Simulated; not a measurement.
# Li4SiC2: one candidate of a structure search, part 2 of 3

Where does this trial cell of Li4SiC2 go when cell and atoms are let free?

DFT PBE, scalar-relativistic, plane waves, PAW.

## Step 4: A loose first relaxation

Input file input.yaml:

```yaml
crystal:
  lattice:
    - [2.10610318, 1.21595924, 6.74771871]
    - [-2.10610318, 1.21595924, 6.74771871]
    - [0.0, -2.43191847, 6.74771871]
  atoms:
    - { symbol: Li, position: [0.38789999, 0.38789999, 0.38789999] }
    - { symbol: Li, position: [0.61210001, 0.61210001, 0.61210001] }
    - { symbol: Li, position: [0.20832001, 0.20832001, 0.20832001] }
    - { symbol: Li, position: [0.79167999, 0.79167999, 0.79167999] }
    - { symbol: Si, position: [0.0, 0.0, 0.0] }
    - { symbol: C, position: [0.08893, 0.08893, 0.08893] }
    - { symbol: C, position: [0.91107, 0.91107, 0.91107] }
basis:
  ecutwfc: 420
kpoints:
  mp_grid: { grid: [6, 6, 6] }
hamiltonian:
  xc: pbe
scf:
  occupations: { method: gaussian, width: 0.1 }
  lower_state_search: "off"
output:
  forces: true
  stress: true
  eigenvalues: true
relax:
  adjacent_minimum: "off"
  f_tol: 0.04
  max_steps: 70
  cell: { stress_tol: 0.4 }
```

The run is started by

```sh
$ dft run input.yaml --threads 1 --pin off --max-ram 2560MiB --backend cpu --events-out ev --progress --plain --runs-dir out
```

Log:

```text
Warning: RAYON_NUM_THREADS=1 ignored (pool sized by the plan → 1); use --threads N
basis.fft_grid_basis auto: the FFT boxes are laid along the combinations [[1, 0, -1], [0, 1, -1], [0, 0, 1]] of the cell's own vectors, 4.212, 4.212 and 7.173 Å long. The dense box has 30×30×48 points. Along the cell's own vectors, as sized, it would have 48×48×48, 2.56 times as many. Of the 12 symmetry operations that the crystal satisfies within crystal.symmetry.tolerance (time reversal apart; of a slab, those that keep its plane) the dense box along the cell's own vectors carries 12, and the one as laid loses 8 of those. basis.fft_grid_basis: typed keeps the cell's own vectors: state it where this run's energies or levels are differenced outside the engine with another run's, or held beside a run that keeps those vectors.
Engine: dft, x86_64-unknown-linux-gnu
Pseudopotentials: kind: paw
Pseudopotential: Li, paw, valence charge 3, recommended cutoff 420 eV (normal), Li.paw
Pseudopotential: Si, paw, valence charge 4, recommended cutoff 420 eV (normal), Si.paw
Pseudopotential: C, paw, valence charge 4, recommended cutoff 420 eV (normal), C.paw
Functional definition: PBE
  parameter kappa = 0.804
  parameter beta = 0.06672455060314922
  exchange = pbe_x(kappa = kappa, mu = beta*pi^2/3)
  correlation = pbe_c(beta = beta)
Crystal: 7 atoms, lattice volume = 103.683 Å³
Basis set: ecut = 420 eV, 1991 PW (Γ), FFT grids on a1−a3, a2−a3, a3, exchange–correlation on 60×60×96 points (8 copies of the dense FFT grid, shifted against one another)
Bands: 19, of which v1, the nominal top of the filled ones, is band 12 counted from 1 (11 counted from 0)
Symmetry: 12 space group operations
Space group: R-3m (ITA 166), of the structure as read, at distance tolerance 4.7e-5 Å
k-points: 32 of 216
Non-local potential: Li, projectors of the file, l = 0: 3, l = 1: 2, l = 2: 1
Non-local potential: Si, projectors of the file, l = 0: 2, l = 1: 2, l = 2: 2
Non-local potential: C, projectors of the file, l = 0: 2, l = 1: 2, l = 2: 1
PAW form: soft (Blöchl's): semilocal exchange-correlation on the pseudo side does not see the compensation charge
PAW one-centre angular grid: Li, 110 points (default); XC on 64 Gauss nodes
PAW one-centre angular grid: Si, 110 points (default); XC on 64 Gauss nodes
PAW one-centre angular grid: C, 110 points (default); XC on 64 Gauss nodes
Initial density: superposition of atomic densities (neutral atoms: chi_scale 0, normalization atom), corrected by the library's trained network
Initial wavefunctions: pseudopotential atomic-orbital guess
Functional: x = pbe(κ = 0.804, μ = 0.2195149727645171), c = pbe(β = 0.06672455060314922)
SCF iter   1: F=—  HF=-1954.403316 eV  |F-HF|=—  |Δ(HF+E_count)|=         —  Δρ=4.27e-3  dr2=2.59e-2  ethr=1.77e-3  ⟨swp⟩=5.6  Hψ=3384  notcnv=0  defer=1
preconditioner: auto → Resta (q_TF=auto, 2.138 Å⁻¹)  ε∞=4.0  [insulator: Δε(μ)=0.200 eV  Ē_g=8.387 eV  σ=0.100 eV  W_gap=0.72  n_scr=22 (ndim 8)  ℏωp=14.6 eV  f_vac=0.000  D(μ)=0.22/eV (n_scr^D=0)  ε∞_Penn≈4.0]
SCF iter   2: F=—  HF=-1954.399383 eV  |F-HF|=—  |Δ(HF+E_count)|=   3.93e-3  Δρ=2.16e-3  dr2=8.07e-3  ethr=1.08e-4  ⟨swp⟩=1.0  Hψ=865  notcnv=0  defer=3
SCF iter   3: F=—  HF=-1954.398319 eV  |F-HF|=—  |Δ(HF+E_count)|=   1.06e-3  Δρ=4.05e-4  dr2=3.17e-4  ethr=3.36e-5  ⟨swp⟩=2.0  Hψ=740  notcnv=0  defer=3
SCF iter   4: F=—  HF=-1954.398367 eV  |F-HF|=—  |Δ(HF+E_count)|=   4.73e-5  Δρ=1.41e-4  dr2=3.87e-5  ethr=1.32e-6  ⟨swp⟩=2.1  Hψ=772  notcnv=0  defer=3
SCF iter   5: F=—  HF=-1954.398404 eV  |F-HF|=—  |Δ(HF+E_count)|=   3.76e-5  Δρ=3.64e-5  dr2=2.82e-6  ethr=1.61e-7  ⟨swp⟩=2.2  Hψ=735  notcnv=0  defer=3
SCF iter   6: F=-1954.398407 eV  HF=-1954.398407 eV  |F-HF|=9.51e-8  |Δ(HF+E_count)|=   2.42e-6  Δρ=7.15e-6  dr2=8.84e-8  ethr=4.17e-10  ⟨swp⟩=7.8  Hψ=3080  notcnv=0
SCF 1 converged in 6 iterations: F = -1954.398407 eV  dr2 = 8.84e-8
relax step   1: F+E_penalty+E_count = -1954.39840682 eV  Δ(F+E_penalty+E_count) = +0.000e0 eV  max|allowed force component| = 9.048e-1 eV/Å  Δτ_max = 0.0000 Å  P = -7.281 GPa  Ω = 103.683 Å³  (6 SCF iters, dr2 threshold 1.00e-7 eV, accepted)
Crystal: 7 atoms, lattice volume = 94.464 Å³
Basis set: ecut = 420 eV, 1833 PW (Γ), FFT grids on a1−a3, a2−a3, a3, exchange–correlation on 60×60×96 points (8 copies of the dense FFT grid, shifted against one another)
Initial density: handed on by an earlier stage of this run
Initial wavefunctions: those handed on with the density
SCF iter   1: F=—  HF=-1955.144236 eV  |F-HF|=—  |Δ(HF+E_count)|=         —  Δρ=1.75e-2  dr2=1.00e0  ethr=3.10e-3  ⟨swp⟩=4.8  Hψ=2823  notcnv=0  defer=1
preconditioner: auto → none  [insulator: Δε(μ)=0.385 eV  Ē_g=8.865 eV  σ=0.100 eV  W_gap=0.99  n_scr=16 (ndim 8)  ℏωp=15.3 eV  f_vac=0.000  D(μ)=0.00/eV (n_scr^D=0)  ε∞_Penn≈4.0]
SCF iter   2: F=—  HF=-1954.973810 eV  |F-HF|=—  |Δ(HF+E_count)|=   1.70e-1  Δρ=4.17e-3  dr2=8.10e-2  ethr=3.10e-3  ⟨swp⟩=2.1  Hψ=1089  notcnv=0  defer=53
SCF iter   3: F=—  HF=-1954.958320 eV  |F-HF|=—  |Δ(HF+E_count)|=   1.55e-2  Δρ=2.04e-3  dr2=3.30e-3  ethr=3.38e-4  ⟨swp⟩=2.0  Hψ=836  notcnv=0  defer=53
SCF iter   4: F=—  HF=-1954.959097 eV  |F-HF|=—  |Δ(HF+E_count)|=   7.77e-4  Δρ=5.45e-4  dr2=1.53e-4  ethr=1.37e-5  ⟨swp⟩=2.8  Hψ=844  notcnv=0  defer=53
SCF iter   5: F=—  HF=-1954.959202 eV  |F-HF|=—  |Δ(HF+E_count)|=   1.05e-4  Δρ=4.71e-5  dr2=3.14e-6  ethr=6.36e-7  ⟨swp⟩=2.5  Hψ=914  notcnv=0  defer=53
SCF iter   6: F=-1954.959204 eV  HF=-1954.959204 eV  |F-HF|=4.57e-10  |Δ(HF+E_count)|=   1.38e-6  Δρ=8.73e-6  dr2=9.35e-8  ethr=2.92e-9  ⟨swp⟩=10.5  Hψ=3154  notcnv=0
SCF 2 converged in 6 iterations: F = -1954.959204 eV  dr2 = 9.35e-8
relax step   2: F+E_penalty+E_count = -1954.95920356 eV  Δ(F+E_penalty+E_count) = -5.608e-1 eV  max|allowed force component| = 6.284e-1 eV/Å  Δτ_max = 0.1931 Å  P = -5.111 GPa  Ω = 94.464 Å³  energy of the carried Pulay correction = +6.039e-3 eV  (6 SCF iters, dr2 threshold 7.00e-7 eV, accepted)
Crystal: 7 atoms, lattice volume = 85.651 Å³
Basis set: ecut = 420 eV, 1713 PW (Γ), FFT grids on a1−a3, a2−a3, a3, exchange–correlation on 60×60×96 points (8 copies of the dense FFT grid, shifted against one another)
SCF iter   1: F=—  HF=-1955.569305 eV  |F-HF|=—  |Δ(HF+E_count)|=         —  Δρ=2.26e-2  dr2=1.47e0  ethr=3.10e-3  ⟨swp⟩=4.8  Hψ=2828  notcnv=0  defer=1
preconditioner: auto → none  [insulator: Δε(μ)=0.716 eV  Ē_g=9.368 eV  σ=0.100 eV  W_gap=1.00  n_scr=16 (ndim 8)  ℏωp=16.0 eV  f_vac=0.000  D(μ)=0.00/eV (n_scr^D=0)  ε∞_Penn≈3.9]
SCF iter   2: F=—  HF=-1955.305319 eV  |F-HF|=—  |Δ(HF+E_count)|=   2.64e-1  Δρ=4.94e-3  dr2=1.12e-1  ethr=3.10e-3  ⟨swp⟩=2.2  Hψ=1131  notcnv=0  defer=64
SCF iter   3: F=—  HF=-1955.282198 eV  |F-HF|=—  |Δ(HF+E_count)|=   2.31e-2  Δρ=2.30e-3  dr2=4.02e-3  ethr=4.67e-4  ⟨swp⟩=2.0  Hψ=836  notcnv=0  defer=64
SCF iter   4: F=—  HF=-1955.282680 eV  |F-HF|=—  |Δ(HF+E_count)|=   4.82e-4  Δρ=7.11e-4  dr2=2.09e-4  ethr=1.68e-5  ⟨swp⟩=2.7  Hψ=842  notcnv=0  defer=64
SCF iter   5: F=—  HF=-1955.282786 eV  |F-HF|=—  |Δ(HF+E_count)|=   1.06e-4  Δρ=5.69e-5  dr2=3.63e-6  ethr=8.69e-7  ⟨swp⟩=2.8  Hψ=993  notcnv=0  defer=64
SCF iter   6: F=-1955.282786 eV  HF=-1955.282786 eV  |F-HF|=1.51e-8  |Δ(HF+E_count)|=   7.73e-7  Δρ=7.13e-6  dr2=4.92e-8  ethr=2.92e-9  ⟨swp⟩=10.7  Hψ=3282  notcnv=0
SCF 3 converged in 6 iterations: F = -1955.282786 eV  dr2 = 4.92e-8
relax step   3: F+E_penalty+E_count = -1955.28278635 eV  Δ(F+E_penalty+E_count) = -3.236e-1 eV  max|allowed force component| = 2.588e-1 eV/Å  Δτ_max = 0.1938 Å  P = -0.612 GPa  Ω = 85.651 Å³  energy of the carried Pulay correction = +1.236e-2 eV  (6 SCF iters, dr2 threshold 7.00e-7 eV, accepted)
Crystal: 7 atoms, lattice volume = 81.902 Å³
Basis set: ecut = 420 eV, 1611 PW (Γ), FFT grids on a1−a3, a2−a3, a3, exchange–correlation on 60×60×96 points (8 copies of the dense FFT grid, shifted against one another)
iter 1 solved again at ethr=2.61e-3 eV; its pass at ethr=3.10e-3 eV (dr2=6.25e-1 eV) is discarded
SCF iter   1: F=—  HF=-1955.445022 eV  |F-HF|=—  |Δ(HF+E_count)|=         —  Δρ=1.35e-2  dr2=6.29e-1  ethr=2.61e-3  ⟨swp⟩=1.1  Hψ=3621  notcnv=0
preconditioner: auto → none  [insulator: Δε(μ)=0.709 eV  Ē_g=9.425 eV  σ=0.100 eV  W_gap=1.00  n_scr=16 (ndim 8)  ℏωp=16.4 eV  f_vac=0.000  D(μ)=0.00/eV (n_scr^D=0)  ε∞_Penn≈4.0]
SCF iter   2: F=—  HF=-1955.338021 eV  |F-HF|=—  |Δ(HF+E_count)|=   1.07e-1  Δρ=4.13e-3  dr2=6.28e-2  ethr=2.61e-3  ⟨swp⟩=2.4  Hψ=1021  notcnv=0  defer=4
SCF iter   3: F=—  HF=-1955.326018 eV  |F-HF|=—  |Δ(HF+E_count)|=   1.20e-2  Δρ=2.00e-3  dr2=1.86e-3  ethr=2.62e-4  ⟨swp⟩=1.4  Hψ=873  notcnv=0  defer=11
SCF iter   4: F=—  HF=-1955.326824 eV  |F-HF|=—  |Δ(HF+E_count)|=   8.06e-4  Δρ=3.67e-4  dr2=4.45e-5  ethr=7.76e-6  ⟨swp⟩=2.2  Hψ=757  notcnv=0  defer=11
SCF iter   5: F=—  HF=-1955.326780 eV  |F-HF|=—  |Δ(HF+E_count)|=   4.45e-5  Δρ=4.17e-5  dr2=2.35e-6  ethr=1.85e-7  ⟨swp⟩=2.4  Hψ=904  notcnv=0  defer=12
SCF iter   6: F=-1955.326780 eV  HF=-1955.326780 eV  |F-HF|=5.04e-8  |Δ(HF+E_count)|=   1.96e-7  Δρ=9.81e-6  dr2=1.16e-7  ethr=2.92e-9  ⟨swp⟩=9.0  Hψ=3146  notcnv=0
SCF 4 converged in 6 iterations: F = -1955.326780 eV  dr2 = 1.16e-7
relax step   4: F+E_penalty+E_count = -1955.32677969 eV  Δ(F+E_penalty+E_count) = -4.399e-2 eV  max|allowed force component| = 1.906e-1 eV/Å  Δτ_max = 0.1761 Å  P = +0.326 GPa  Ω = 81.902 Å³  energy of the carried Pulay correction = +1.524e-2 eV  (6 SCF iters, dr2 threshold 7.00e-7 eV, accepted)
Crystal: 7 atoms, lattice volume = 83.258 Å³
Basis set: ecut = 420 eV, 1677 PW (Γ), FFT grids on a1−a3, a2−a3, a3, exchange–correlation on 60×60×96 points (8 copies of the dense FFT grid, shifted against one another)
iter 1 solved again at ethr=1.46e-4 eV; its pass at ethr=3.10e-3 eV (dr2=3.49e-2 eV) is discarded
SCF iter   1: F=—  HF=-1955.337683 eV  |F-HF|=—  |Δ(HF+E_count)|=         —  Δρ=3.07e-3  dr2=3.55e-2  ethr=1.46e-4  ⟨swp⟩=1.0  Hψ=3084  notcnv=0
preconditioner: auto → none  [insulator: Δε(μ)=0.379 eV  Ē_g=9.309 eV  σ=0.100 eV  W_gap=0.99  n_scr=16 (ndim 8)  ℏωp=16.3 eV  f_vac=0.000  D(μ)=0.00/eV (n_scr^D=0)  ε∞_Penn≈4.1]
SCF iter   2: F=—  HF=-1955.331354 eV  |F-HF|=—  |Δ(HF+E_count)|=   6.33e-3  Δρ=8.90e-4  dr2=3.19e-3  ethr=1.46e-4  ⟨swp⟩=2.0  Hψ=743  notcnv=0
SCF iter   3: F=—  HF=-1955.330722 eV  |F-HF|=—  |Δ(HF+E_count)|=   6.33e-4  Δρ=4.12e-4  dr2=8.65e-5  ethr=1.33e-5  ⟨swp⟩=2.0  Hψ=710  notcnv=0
SCF iter   4: F=—  HF=-1955.330628 eV  |F-HF|=—  |Δ(HF+E_count)|=   9.41e-5  Δρ=6.68e-5  dr2=1.47e-6  ethr=3.60e-7  ⟨swp⟩=2.5  Hψ=851  notcnv=0
iter 5 did not close the SCF: its close was put off for the readings that it lacked (scf_convergence_deferred on its scf_iter line)
SCF iter   5: F=-1955.330630 eV  HF=-1955.330630 eV  |F-HF|=1.86e-8  |Δ(HF+E_count)|=   1.84e-6  Δρ=6.04e-6  dr2=2.93e-8  ethr=6.11e-9  ⟨swp⟩=2.2  Hψ=839  notcnv=0
SCF iter   6: F=-1955.330630 eV  HF=-1955.330630 eV  |F-HF|=3.75e-10  |Δ(HF+E_count)|=   2.55e-8  Δρ=1.15e-6  dr2=1.14e-9  ethr=1.22e-10  ⟨swp⟩=2.3  Hψ=1976  notcnv=0
SCF 5 converged in 6 iterations: F = -1955.330630 eV  dr2 = 1.14e-9
relax step   5: F+E_penalty+E_count = -1955.33062955 eV  Δ(F+E_penalty+E_count) = -3.850e-3 eV  max|allowed force component| = 4.459e-2 eV/Å  Δτ_max = 0.0290 Å  P = -0.094 GPa  Ω = 83.258 Å³  energy of the carried Pulay correction = +1.419e-2 eV  (6 SCF iters, dr2 threshold 7.00e-7 eV, accepted)
Crystal: 7 atoms, lattice volume = 83.024 Å³
iter 1 solved again at ethr=1.65e-7 eV; its pass at ethr=3.10e-3 eV (dr2=3.95e-5 eV) is discarded
SCF iter   1: F=—  HF=-1955.331138 eV  |F-HF|=—  |Δ(HF+E_count)|=         —  Δρ=2.75e-4  dr2=4.11e-5  ethr=1.65e-7  ⟨swp⟩=2.1  Hψ=3220  notcnv=0
preconditioner: auto → none  [insulator: Δε(μ)=0.433 eV  Ē_g=9.329 eV  σ=0.100 eV  W_gap=1.00  n_scr=16 (ndim 8)  ℏωp=16.3 eV  f_vac=0.000  D(μ)=0.00/eV (n_scr^D=0)  ε∞_Penn≈4.1]
SCF iter   2: F=—  HF=-1955.331019 eV  |F-HF|=—  |Δ(HF+E_count)|=   1.19e-4  Δρ=1.19e-4  dr2=6.71e-6  ethr=1.65e-7  ⟨swp⟩=1.0  Hψ=608  notcnv=0
SCF iter   3: F=—  HF=-1955.331020 eV  |F-HF|=—  |Δ(HF+E_count)|=   6.11e-7  Δρ=2.58e-5  dr2=1.35e-6  ethr=2.79e-8  ⟨swp⟩=2.1  Hψ=733  notcnv=0
iter 4 did not close the SCF: its close was put off for the readings that it lacked (scf_convergence_deferred on its scf_iter line)
SCF iter   4: F=-1955.331020 eV  HF=-1955.331020 eV  |F-HF|=2.39e-9  |Δ(HF+E_count)|=   2.11e-7  Δρ=7.13e-6  dr2=3.15e-8  ethr=5.63e-9  ⟨swp⟩=2.0  Hψ=704  notcnv=0
iter 5 did not close the SCF: its close was put off for the readings that it lacked (scf_convergence_deferred on its scf_iter line)
SCF iter   5: F=-1955.331020 eV  HF=-1955.331020 eV  |F-HF|=2.53e-10  |Δ(HF+E_count)|=   1.06e-8  Δρ=1.21e-6  dr2=1.05e-9  ethr=1.31e-10  ⟨swp⟩=2.7  Hψ=939  notcnv=0
SCF iter   6: F=-1955.331020 eV  HF=-1955.331020 eV  |F-HF|=2.14e-11  |Δ(HF+E_count)|=  4.76e-10  Δρ=2.28e-7  dr2=5.95e-11  ethr=4.37e-12  ⟨swp⟩=1.2  Hψ=1614  notcnv=0
SCF 6 converged in 6 iterations: F = -1955.331020 eV  dr2 = 5.95e-11
relax step   6: F+E_penalty+E_count = -1955.33101987 eV  Δ(F+E_penalty+E_count) = -3.903e-4 eV  max|allowed force component| = 5.416e-3 eV/Å  Δτ_max = 0.0061 Å  P = +0.017 GPa  Ω = 83.024 Å³  energy of the carried Pulay correction = +1.437e-2 eV  (6 SCF iters, dr2 threshold 1.24e-7 eV, accepted)
Basis set: ecut = 420 eV, 1677 PW (Γ), FFT grids on a1−a3, a2−a3, a3, exchange–correlation on 54×54×90 points (8 copies of the dense FFT grid, shifted against one another)
Initial wavefunctions: pseudopotential atomic-orbital guess (no wavefunctions were taken with the density)
iter 1 solved again at ethr=4.61e-7 eV; its pass at ethr=3.10e-3 eV (dr2=1.11e-4 eV) is discarded
SCF iter   1: F=—  HF=-1955.325519 eV  |F-HF|=—  |Δ(HF+E_count)|=         —  Δρ=3.18e-4  dr2=1.27e-5  ethr=4.61e-7  ⟨swp⟩=2.5  Hψ=4581  notcnv=0
preconditioner: auto → none  [insulator: Δε(μ)=0.432 eV  Ē_g=9.329 eV  σ=0.100 eV  W_gap=1.00  n_scr=16 (ndim 8)  ℏωp=16.3 eV  f_vac=0.000  D(μ)=0.00/eV (n_scr^D=0)  ε∞_Penn≈4.1]
SCF iter   2: F=—  HF=-1955.325662 eV  |F-HF|=—  |Δ(HF+E_count)|=   1.43e-4  Δρ=1.57e-4  dr2=2.33e-6  ethr=5.29e-8  ⟨swp⟩=2.0  Hψ=832  notcnv=0
SCF iter   3: F=—  HF=-1955.325681 eV  |F-HF|=—  |Δ(HF+E_count)|=   1.88e-5  Δρ=2.41e-5  dr2=7.27e-8  ethr=9.71e-9  ⟨swp⟩=2.0  Hψ=864  notcnv=0
iter 4 did not close the SCF: its close was put off for the readings that it lacked (scf_convergence_deferred on its scf_iter line)
SCF iter   4: F=-1955.325681 eV  HF=-1955.325681 eV  |F-HF|=2.05e-9  |Δ(HF+E_count)|=   4.43e-7  Δρ=2.21e-6  dr2=2.06e-9  ethr=3.03e-10  ⟨swp⟩=2.0  Hψ=864  notcnv=0
iter 5 did not close the SCF: its close was put off for the readings that it lacked (scf_convergence_deferred on its scf_iter line)
SCF iter   5: F=-1955.325681 eV  HF=-1955.325681 eV  |F-HF|=1.23e-9  |Δ(HF+E_count)|=   3.20e-9  Δρ=6.20e-7  dr2=1.50e-9  ethr=8.57e-12  ⟨swp⟩=2.1  Hψ=835  notcnv=0
SCF iter   6: F=-1955.325681 eV  HF=-1955.325681 eV  |F-HF|=1.36e-11  |Δ(HF+E_count)|=  2.50e-10  Δρ=1.40e-7  dr2=8.21e-12  ethr=6.27e-12  ⟨swp⟩=2.7  Hψ=1984  notcnv=0
SCF 7 converged in 6 iterations: F = -1955.325681 eV  dr2 = 8.21e-12
relax step   7: F+E_penalty+E_count = -1955.32568149 eV  Δ(F+E_penalty+E_count) = +5.338e-3 eV  max|allowed force component| = 5.673e-3 eV/Å  Δτ_max = 0.0000 Å  P = -0.100 GPa  Ω = 83.024 Å³  stress off target by 1.12e-1 GPa  SCF on the basis re-selected at this cell (its energy is not comparable with the rows above)  (6 SCF iters)
basis re-selected at this cell: Δ(F+E_penalty+E_count) = +5.338e-3 eV, ΔP = -0.117 GPa vs the last step (what re-selecting the basis moved, of the pressure what is left beyond the Pulay correction that the steps carried, after the strain that the cell walked since its last selection, with what the two solves' SCF thresholds leave and, on support functions, any second-order correction that the steps lacked; it is no measure of the basis error at this ecutwfc). The dense FFT grid was sized anew with the basis: this SCF ran on 27×27×45 points, the steps before it on 30×30×48, so part of this shift can come from that change (see relax.cell in the input reference). This SCF's stress stands 1.12e-1 GPa from its target on what of the cell is left free (relax.cell.stress_tol is 4.00e-1 GPa) and its largest allowed force component is 5.67e-3 eV/Å (relax.f_tol is 4.00e-2 eV/Å): within both
SCF converged after 6 iterations
Free energy (F): -1955.325681 eV
Harris-Foulkes:  -1955.325681 eV  (|F-HF|=1.36e-11)
Internal energy: -1955.325675 eV  (E = F + TS)
E sigma→0 (E₀):  -1955.325678 eV
Entropy (-TS):   -0.000007 eV (-0.001 meV/atom)
Fermi energy:    4.360738 eV
--- Per-component energies (eV) ---
  E_band       = -332.426361
  E_kinetic    = 302.520043
  E_local      = -728.987790  (includes V_loc(G=0)·N_el)
  E_nonlocal   = -52.057552
  E_hartree    = 216.269856
  E_xc         = -194.558185
  E_vxc        = -221.472219  (∫ρ·V_xc dr)
  E_paw        = -794.186575  (= ΣΔE_a)
  E_vpaw       = -64.968584  (= ΣTr[D̂ρ^β])
  E_aug_tail   = 0.000043  (compensation charges beyond the density's cutoff)
  E_ewald      = -704.325514
  E_smearing   = -0.000007  (= −TS)
  E_closure    = 0.000000  (closes the sum)
  Σ components = -1955.325681   (vs F -1955.325681, Δ=0.00e0)
--- Forces (eV/Å), atoms counted from 1 ---
  atom   1  Li     0.00000000     0.00000000     0.00533260
  atom   2  Li     0.00000000    -0.00000000    -0.00533260
  atom   3  Li     0.00000000    -0.00000000    -0.00068693
  atom   4  Li     0.00000000     0.00000000     0.00068693
  atom   5  Si     0.00000000     0.00000000     0.00000000
  atom   6  C      0.00000000    -0.00000000    -0.00567265
  atom   7  C      0.00000000     0.00000000     0.00567265
  max |Σ_I F_I| component: 1.85e-17 eV/Å
--- Stress (GPa, compression-positive) ---
       -0.112089       0.000000      -0.000000
        0.000000      -0.112089       0.000000
       -0.000000       0.000000      -0.075185
  P = ⅓ Tr σ = -0.0998 GPa (-0.998 kbar)
--- Band table (eV; the first three rows and the last of 32) ---
  k-point 0: bands = ["-41.0945", "-41.0897", "-40.7691", "-40.7314", "-7.5691", "-5.6923", "-1.3807", "2.8146", "2.9609", "2.9609", "3.8200", "3.8200", "4.5693", "9.4442", "9.4442", "9.4767", "9.4767", "9.7167", "10.3362"]
  k-point 1: bands = ["-41.0923", "-41.0882", "-40.7685", "-40.7349", "-7.4591", "-5.6563", "-1.1578", "1.8361", "2.7028", "2.7250", "3.4043", "3.5147", "5.3562", "7.6058", "9.1660", "9.2364", "10.3296", "10.3708", "10.8203"]
  k-point 2: bands = ["-41.0879", "-41.0852", "-40.7660", "-40.7435", "-7.2157", "-5.5819", "-0.5854", "0.4949", "2.2892", "2.3812", "2.7693", "2.9978", "5.4778", "6.3792", "8.9485", "9.1267", "9.9945", "11.4024", "11.9643"]
  k-point 31: bands = ["-41.0936", "-41.0905", "-40.7691", "-40.7314", "-7.4859", "-5.9449", "0.0281", "0.6809", "2.7857", "2.7857", "4.1368", "4.1368", "5.3054", "8.8453", "8.8453", "9.2497", "9.3377", "9.3377", "11.1150"]
--- Relaxed structure (6 steps of the walk, 6 accepted, 1 SCFs on fresh bases) ---
  F+E_penalty+E_count = -1955.32568149 eV   max|allowed force component| = 5.673e-3 eV/Å   (the final SCF, on the basis selected at the relaxed cell)
  cell:  # Å, volume = 83.0239 Å³
    - [1.952343393115806, 1.127185985119071, 6.287817987158198]
    - [-1.952343393115806, 1.127185985119071, 6.287817987158198]
    - [2.0419399986221525e-34, -2.2543719655789243, 6.287817987993434]
  atoms:
    - { symbol: Li, position: [0.41397885990826616, 0.41397885990826616, 0.413978859908266] }
    - { symbol: Li, position: [0.586021140091734, 0.586021140091734, 0.5860211400917339] }
    - { symbol: Li, position: [0.20509243012018386, 0.20509243012018386, 0.20509243012018377] }
    - { symbol: Li, position: [0.7949075698798161, 0.7949075698798161, 0.7949075698798159] }
    - { symbol: Si, position: [5.049843788330705e-19, 5.049843788330708e-19, 5.049843791832614e-19] }
    - { symbol: C, position: [0.09198803754371673, 0.09198803754371673, 0.0919880375437167] }
    - { symbol: C, position: [0.9080119624562838, 0.9080119624562838, 0.9080119624562835] }
```

Wall time 18 s (1 thread of Intel Xeon Platinum 8488C (Sapphire Rapids), shared host); peak memory 0.44 GiB.

Relaxation path:

| step | energy from step 1 (eV/cell) | largest force component (eV/Å) | pressure (GPa) | volume (Å³) |
| --- | --- | --- | --- | --- |
| 1 | 0.0000 | 0.9048 | -7.28 | 103.68 |
| 2 | -0.5608 | 0.6284 | -5.11 | 94.46 |
| 3 | -0.8844 | 0.2588 | -0.61 | 85.65 |
| 4 | -0.9284 | 0.1906 | 0.33 | 81.90 |
| 5 | -0.9322 | 0.0446 | -0.09 | 83.26 |
| 6 | -0.9326 | 0.0054 | 0.02 | 83.02 |
| 7 | -0.9273 | 0.0057 | -0.10 | 83.02 |

Step 1 is the start. Step 7 repeats the geometry before it on a plane-wave basis chosen anew for that cell, so its energy need not be comparable with the rows above.

Lengths and angles in the start's conventional setting:

|  | before | after | change |
| --- | --- | --- | --- |
| a (Å) | 4.212 | 3.905 | -7.3 % |
| b (Å) | 4.212 | 3.905 | -7.3 % |
| c (Å) | 20.243 | 18.863 | -6.8 % |
| volume (Å³/atom) | 14.81 | 11.86 | -19.9 % |
| shortest distance (Å) | 1.800 | 1.735 | -3.6 % |
| space group (0.01 Å) | R-3m | R-3m | same |

Forces and stress were held to the start's 12 operations: a distortion of lower symmetry was not tested.

(Part 2 of 3 ends here.)
